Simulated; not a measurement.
# Ta3Ru: properties at the relaxed cell

One table from this session's results is given with a row withheld; the runs are named, their logs left out.

Method: DFT PBEsol, scalar-relativistic, plane waves, PAW.

1 further run of the same task is left out (set aside as unsound or not needed).

## The starting structure

The structure is cubic, space group Fm-3m (No. 225). The conventional cell has a = 6.392 Å, b = 6.392 Å, c = 6.392 Å, α = 90.00°, β = 90.00°, γ = 90.00°. Ta (site symmetry -43m) has 4 Ta at 2.77 Å and 4 Ru at 2.77 Å as nearest neighbours. Ta (site symmetry m-3m) has 8 Ta at 2.77 Å as nearest neighbours. Ru (site symmetry m-3m) has 8 Ta at 2.77 Å as nearest neighbours.

Coordinates:

```xyz
4
Lattice="0.0000 3.1961 3.1961 3.1961 0.0000 3.1961 3.1961 3.1961 0.0000" Properties=species:S:1:pos:R:3 pbc="T T T"
Ta    1.5981    1.5981    1.5981
Ta    4.7942    4.7942    4.7942
Ta    3.1961    3.1961    3.1961
Ru    0.0000    0.0000    0.0000
```

It goes back to an entry of the Materials Project, which need not be the stable form.

This cell was relaxed beforehand with the same method: volume 16.32 Å³/atom, gap on the mesh none (metal).

Set-up of the first run:

Contents of input.yaml:

```yaml
crystal:
  lattice:
    - [0.0, 3.1961400299, 3.1961400299]
    - [3.1961400299, 0.0, 3.1961400299]
    - [3.1961400299, 3.1961400299, 0.0]
  atoms:
    - { symbol: Ta, position: [0.25, 0.25, 0.25] }
    - { symbol: Ta, position: [0.75, 0.75, 0.75] }
    - { symbol: Ta, position: [0.5, 0.5, 0.5] }
    - { symbol: Ru, position: [0.0, 0.0, 0.0] }
basis:
  ecutwfc: 420
kpoints:
  mp_grid: { grid: [12, 12, 12] }
  band_path:
    path:
      - [[0.0, 0.0, 0.0], [0.5, 0.0, 0.5], [0.625, 0.25, 0.625]]
      - [[0.375, 0.375, 0.75], [0.0, 0.0, 0.0], [0.5, 0.5, 0.5], [0.5, 0.25, 0.75], [0.5, 0.0, 0.5]]
    npoints: 14
hamiltonian:
  xc: pbesol
scf:
  occupations: { method: gaussian, width: 0.1 }
  n_extra_bands: 10
output:
  forces: true
  stress: true
  eigenvalues: true
  populations: true
  dos: { projected: true, de: 0.02, nscf_kmesh: { grid: [18, 18, 18] } }
  bader: true
  write_density: true
  write_potential: true
  elf: true
  volumetric_format: npy
```

Command:

```
dft run input.yaml --threads 1 --pin off --max-ram 2560MiB --backend cpu --events-out ev --progress --plain --runs-dir out
```

Steps of the session up to this table: Bands, states and charges; The cell scaled to 0.97 of its volume; Volume × 1.03; Volume × 0.94; The cell scaled to 1.06 of its volume.

One table of the session follows, with a row left open; its other results are not shown here.

| volume (Å³/atom) | energy above the lowest point (meV/atom) | pressure (GPa) |
| --- | --- | --- |
| 15.345 | 49.4 | 17.13 |
| 15.835 | 11.6 | 7.89 |
| 16.325 | 0.0 | -0.01 |
| 16.815 | ? | ? |
| 17.304 | 40.6 | -12.55 |

Q: Estimate the row for volume (Å³/atom) = 16.815 from the others.

Worked estimate for «energy above the lowest point (meV/atom)». A straight line through the neighbours (16.325, 0.0) and (17.304, 40.6) gives 0.0 + (40.6 − 0.0) × (16.815 − 16.325) / (17.304 − 16.325) = 20.3; a parabola fitted to 3 rows on both sides gives 9.7.

The run gave: energy above the lowest point (meV/atom): 10.7; pressure (GPa): -6.76. In «energy above the lowest point (meV/atom)» the line misses by +9.6 and the parabola by -1.0.

To keep in mind: Spin-orbit coupling is left out, which matters for the bands of Ta.

Wall-clock times with 4 atoms in the input, where recorded: PBEsol single point (5 runs), 12 s to 1.9 min each on one thread of Arm Neoverse N1; PBEsol cell relaxation, 30 s on one thread of Intel Xeon Platinum 8488C (Sapphire Rapids). This isn't a like-for-like benchmark. The hosts were shared with other jobs. The program was a development build.
